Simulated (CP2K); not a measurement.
**CH4AlBr (SMILES [CH3][AlH][Br]) at MNDOD**

Aim: the vertical singlet–triplet gap of CH4AlBr at MNDOD, from 2 runs. 

The results are computed with CP2K 2026.2.

3 further runs of the same task are left out: 3 set aside as unsound or not needed.

## (1) The system as given

The species is CH4AlBr (7 atoms), meant as a singlet with charge 0. As SMILES, `[CH3][AlH][Br]`. Geometry: a GFN2-xTB relaxation, a rough one for these elements and not checked as a minimum.

Bond lengths: C1–Al2 1.979 Å, Al2–Br3 2.257 Å, C1–H4 1.096 Å, C1–H5 1.099 Å, C1–H6 1.096 Å, Al2–H7 1.533 Å. Angles: C1–Al2–Br3 124.3°, C1–Al2–H7 124.0°, Br3–Al2–H7 111.7°, Al2–C1–H4 112.5°, Al2–C1–H5 111.7°, Al2–C1–H6 112.7°, H4–C1–H5 106.8°, H4–C1–H6 105.8°, H5–C1–H6 106.8°.

## (2) Energy and forces at MNDOD

mol.inp reads:

```
&GLOBAL
  PROJECT_NAME mol
  RUN_TYPE ENERGY_FORCE
  PRINT_LEVEL MEDIUM
&END

&FORCE_EVAL
  METHOD QUICKSTEP
  &DFT
    ! Quickstep
    &QS
      METHOD MNDOD
      EPS_DEFAULT 1.0E-10
      &SE
        &COULOMB
          CUTOFF [angstrom] 50
          RC_RANGE [angstrom] 0
        &END
        &EXCHANGE
          CUTOFF [angstrom] 50
          RC_RANGE [angstrom] 0
        &END
      &END
    &END
    ! no periodic images
    &POISSON
      PERIODIC NONE
      POISSON_SOLVER ANALYTIC
    &END
    &SCF
      SCF_GUESS ATOMIC
      EPS_SCF 1.0E-07
      MAX_SCF 150
      ADDED_MOS 2
      &DIAGONALIZATION
        ALGORITHM STANDARD
      &END
      &MIXING
        METHOD DIRECT_P_MIXING
        ALPHA 0.4
      &END
    &END
    &PRINT
      &MOMENTS
        PERIODIC F
        REFERENCE COM
        MAX_MOMENT 1
      &END
      &MO ON
        ENERGIES T
        OCCUPATION_NUMBERS T
        NDIGITS 6
        &EACH
          QS_SCF 0
        &END
        ADD_LAST NUMERIC
      &END
      &HIRSHFELD OFF
      &END
    &END
  &END
  ! atoms, cell and kinds
  &SUBSYS
    &CELL
      ABC 13.8 13.6 13.2
      PERIODIC NONE
    &END
    &COORD
      C      5.827500     7.507625     6.037755
      Al     7.471620     6.517725     6.522345
      Br     7.600730     5.006465     8.193215
      H      5.951900     8.593535     6.118315
      H      4.982780     7.235905     6.685835
      H      5.508220     7.318815     5.006785
      H      8.817220     6.689415     5.807665
    &END
  &END
  ! extra output
  &PRINT
    &FORCES ON
    &END
  &END
&END
```

Launch:

```sh
$ OMP_NUM_THREADS=1 cp2k.psmp -i mol.inp > mol.out 2>&1
```

Log:

```text
CP2K| version string:                                       CP2K version 2026.2
[...]
 GLOBAL| Method name                                                        CP2K
[...]
 GLOBAL| Run type                                                   ENERGY_FORCE
[...]
                             - Atoms:                                          7
[...]
                             - Spherical basis functions:                     26
[...]
 Number of electrons:                                                         18
[...]
     1 P_Mix/Diag. 0.40E+00    0.0     0.86332975       -14.1482951666 -1.41E+01
[...]
    16 DIIS/Diag.  0.69E-07    0.0     0.00000004       -17.8042713055 -8.53E-14
  *** SCF run converged in    16 steps ***
  Core-core repulsion energy [eV]:                            636.69801019093961
  Core Hamiltonian energy [eV]:                              -759.31031999705283
  Two-electron integral energy [eV]:                         -723.73310195030649
  Electronic energy [eV]:                                   -1121.17687097220596
  Total energy [eV]:                                         -484.47886078126641
  Atomic reference energy [eV]:                               482.28065689500147
  Heat of formation [kcal/mol]:                               -50.69178987978050
[...]
 SE_DIPOLE| Moment [Debye]          1.20265353      -1.20055202       0.91001479
 SE_DIPOLE| Derivative [a.u.]       0.00000000       0.00000000       0.00000000
 ENERGY| Total FORCE_EVAL ( QS ) energy [hartree]            -17.804271305538059
 FORCES| Atomic forces [hartree/bohr]
 FORCES|   Atom     x               y               z               |f|
 FORCES|      1  2.55957870E-02 -1.77295956E-02  1.04371921E-02   3.28392730E-02
 FORCES|      2  7.78024650E-03  1.10271361E-02 -1.54039362E-02   2.04795316E-02
 FORCES|      3 -3.23869311E-03  3.05207849E-03 -2.25957622E-03   4.99099197E-03
 FORCES|      4  6.50945119E-03  1.63048381E-02  3.21813763E-03   1.78487285E-02
 FORCES|      5 -9.53242440E-03 -5.77999632E-03  1.04520910E-02   1.52814161E-02
 FORCES|      6 -1.33023775E-03 -6.49912649E-03 -1.67624563E-02   1.80274268E-02
 FORCES|      7 -2.57841295E-02 -3.75334260E-04  1.03185480E-02   2.77747123E-02
 FORCES| Sum     2.77555756E-17  5.72458747E-17 -1.59594560E-16
 FORCES| Total atomic force                                       1.71807700E-16
[...]
```

It took 0.47 s on 1 thread of Arm Neoverse N1, shared host; peak memory 0.14 GiB.

## (3) The triplet

mol.inp reads:

```
&FORCE_EVAL
    METHOD QS
    &DFT
        MULTIPLICITY 3
        SPIN_POLARIZED T
        # Quickstep
        &QS
            METHOD MNDOD
            EPS_DEFAULT 1.0E-10
            &SE
                &COULOMB
                    CUTOFF [angstrom] 50
                    RC_RANGE [angstrom] 0
                &END COULOMB
                &EXCHANGE
                    CUTOFF [angstrom] 50
                    RC_RANGE [angstrom] 0
                &END EXCHANGE
            &END SE
        &END QS
        &POISSON
            PERIODIC NONE
            POISSON_SOLVER ANALYTIC
        &END POISSON
        &SCF
            SCF_GUESS ATOMIC
            EPS_SCF 1.0E-07
            MAX_SCF 150
            &DIAGONALIZATION
                ALGORITHM STANDARD
            &END DIAGONALIZATION
            &MIXING
                METHOD DIRECT_P_MIXING
                ALPHA 0.4
            &END MIXING
        &END SCF
        # extra output
        &PRINT
            &MOMENTS
                PERIODIC F
                REFERENCE COM
                MAX_MOMENT 1
            &END MOMENTS
            &MO ON
                ENERGIES T
                OCCUPATION_NUMBERS T
                NDIGITS 6
                &EACH
                    QS_SCF 0
                &END EACH
                ADD_LAST NUMERIC
            &END MO
            &HIRSHFELD OFF
            &END HIRSHFELD
        &END PRINT
    &END DFT
    &SUBSYS
        &CELL
            ABC 13.8 13.6 13.2
            PERIODIC NONE
        &END CELL
        &COORD
            C      5.827500     7.507625     6.037755
            Al     7.471620     6.517725     6.522345
            Br     7.600730     5.006465     8.193215
            H      5.951900     8.593535     6.118315
            H      4.982780     7.235905     6.685835
            H      5.508220     7.318815     5.006785
            H      8.817220     6.689415     5.807665
        &END COORD
    &END SUBSYS
    &PRINT
        &FORCES ON
        &END FORCES
    &END PRINT
&END FORCE_EVAL
&GLOBAL
    PROJECT mol
    RUN_TYPE ENERGY_FORCE
    PRINT_LEVEL MEDIUM
&END GLOBAL
```

Launch:

```sh
$ OMP_NUM_THREADS=1 cp2k.psmp -i mol.inp -o mol.out
```

Log:

```text
CP2K| version string:                                       CP2K version 2026.2
[...]
 GLOBAL| Method name                                                        CP2K
[...]
 GLOBAL| Run type                                                   ENERGY_FORCE
[...]
                             - Atoms:                                          7
[...]
                             - Spherical basis functions:                     26
[...]
 Number of electrons:                                                         10
[...]
     1 P_Mix/Diag. 0.40E+00    0.0     0.43760192       -14.1482951666 -1.41E+01
[...]
   131 DIIS/Diag.  0.64E-07    0.0     0.00000008       -17.6070553401 -1.07E-13
  *** SCF run converged in   131 steps ***
  Core-core repulsion energy [eV]:                            636.69801019093961
  Core Hamiltonian energy [eV]:                              -751.43120679454489
  Two-electron integral energy [eV]:                         -728.75828967944233
  Electronic energy [eV]:                                   -1115.81035163426600
  Total energy [eV]:                                         -479.11234144332644
  Atomic reference energy [eV]:                               482.28065689500147
  Heat of formation [kcal/mol]:                                73.06309580867179
[...]
 SE_DIPOLE| Moment [Debye]          2.52816496      -2.82456651       2.25266508
 SE_DIPOLE| Derivative [a.u.]       0.00000000       0.00000000       0.00000000
 ENERGY| Total FORCE_EVAL ( QS ) energy [hartree]            -17.607055340108765
 FORCES| Atomic forces [hartree/bohr]
 FORCES|   Atom     x               y               z               |f|
 FORCES|      1 -6.79736810E-02  4.48435389E-02 -2.42552295E-02   8.49687028E-02
 FORCES|      2  5.64786164E-02 -1.68299008E-02 -2.48632269E-03   5.89852648E-02
 FORCES|      3  1.52960777E-04 -1.58917670E-02  1.79236272E-02   2.39547087E-02
 FORCES|      4  2.23398269E-02  1.55934802E-02  9.23186572E-03   2.87654625E-02
 FORCES|      5  1.23593506E-03 -1.62106941E-02  1.81140228E-02   2.43399252E-02
 FORCES|      6  1.07129579E-02 -1.78293905E-02 -2.00621887E-02   2.88988936E-02
 FORCES|      7 -2.29466160E-02  6.32473341E-03  1.53422522E-03   2.38516935E-02
 FORCES| Sum    -5.55111512E-17  3.12250226E-16 -2.42861287E-16
 FORCES| Total atomic force                                       3.99453747E-16
[...]
```

It took 0.85 s on 1 thread of Arm Neoverse N1, shared host; peak memory 0.13 GiB.

## (4) Results

Level: MNDOD.

| quantity | value |
| --- | --- |
| singlet: total energy | -17.80427 Eh |
| singlet: dipole moment | 1.93 D |
| singlet: HOMO energy | -10.75 eV |
| singlet: LUMO energy | -0.38 eV |
| singlet: HOMO–LUMO gap | 10.37 eV |
| singlet: heat of formation at this unrelaxed shape | -50.7 kcal/mol |
| singlet: largest force on an atom | 1.689 eV/Å |
| triplet: total energy | -17.60706 Eh |
| triplet: dipole moment | 4.41 D |
| triplet: HOMO energy (highest over α and β) | -5.74 eV |
| triplet: heat of formation at this unrelaxed shape | 73.1 kcal/mol |
| triplet: largest force on an atom | 4.369 eV/Å |
| vertical energy of the triplet above the singlet | 5.367 eV |

What this shows: At this shape the triplet lies 5.37 eV (518 kJ/mol) above the singlet. The largest force (singlet) is 1.69 eV/Å: the shape isn't a stationary point for this species at this level.
